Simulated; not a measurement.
# GaGeTe2: the cost of one run

Program: an electronic-structure code. Level of theory: DFT PBE, scalar-relativistic, plane waves, PAW. These are calculated values, not measurements.

### 1 The starting structure

It takes space group P4/mmm (No. 123, tetragonal). The conventional cell has a = 3.860 Å, b = 3.860 Å, c = 8.770 Å, α = 90.00°, β = 90.00°, γ = 90.00°. Ga (site symmetry 4/mmm) is surrounded by 2 Te at 2.40 Å. Ge (site symmetry 4/mmm) is surrounded by 8 Te at 3.37 Å and 4 Ge at 3.86 Å. Te (site symmetry 4mm) is surrounded by 1 Ga at 2.40 Å and 4 Ge at 3.37 Å.

As a file:

```cif
data_structure
_symmetry_space_group_name_H-M 'P4/mmm'
_symmetry_Int_Tables_number 123
_cell_length_a 3.8600
_cell_length_b 3.8600
_cell_length_c 8.7703
_cell_angle_alpha 90.000
_cell_angle_beta 90.000
_cell_angle_gamma 90.000
_cell_volume 130.67
loop_
_atom_site_label
_atom_site_type_symbol
_atom_site_symmetry_multiplicity
_atom_site_Wyckoff_symbol
_atom_site_fract_x
_atom_site_fract_y
_atom_site_fract_z
_atom_site_occupancy
Ga1 Ga 1 c 0.50000 0.50000 0.00000 1
Ge1 Ge 1 b 0.00000 0.00000 0.50000 1
Te1 Te 2 h 0.50000 0.50000 0.72613 1
```

A structure generator made this guess: random cell by space group and Wyckoff sites (P4/mmm, No. 123). Its size is a rough estimate.

### 2 A first look at the guess

The input, input.yaml:

```yaml
crystal:
  lattice:
    - [3.86000285, 0.0, 0.0]
    - [0.0, 3.86000285, 0.0]
    - [0.0, 0.0, 8.77034561]
  atoms:
    - { symbol: Ga, position: [0.5, 0.5, 0.0] }
    - { symbol: Ge, position: [0.0, 0.0, 0.5] }
    - { symbol: Te, position: [0.5, 0.5, 0.72612814] }
    - { symbol: Te, position: [0.5, 0.5, 0.27387186] }
basis:
  ecutwfc: 420
kpoints:
  mp_grid: { grid: [4, 4, 2] }
hamiltonian:
  xc: pbe
scf:
  occupations: { method: gaussian, width: 0.1 }
  lower_state_search: "off"
output:
  forces: true
  stress: true
  eigenvalues: true
```

Command:

```
$ dft run input.yaml --threads 1 --pin off --max-ram 2560MiB --backend cpu --events-out ev --progress --plain --runs-dir out
```

What time and memory should one allow on 1 thread of Intel Xeon at 2.70GHz, shared host?

About 5.7 s, with a peak of 0.43 GiB.
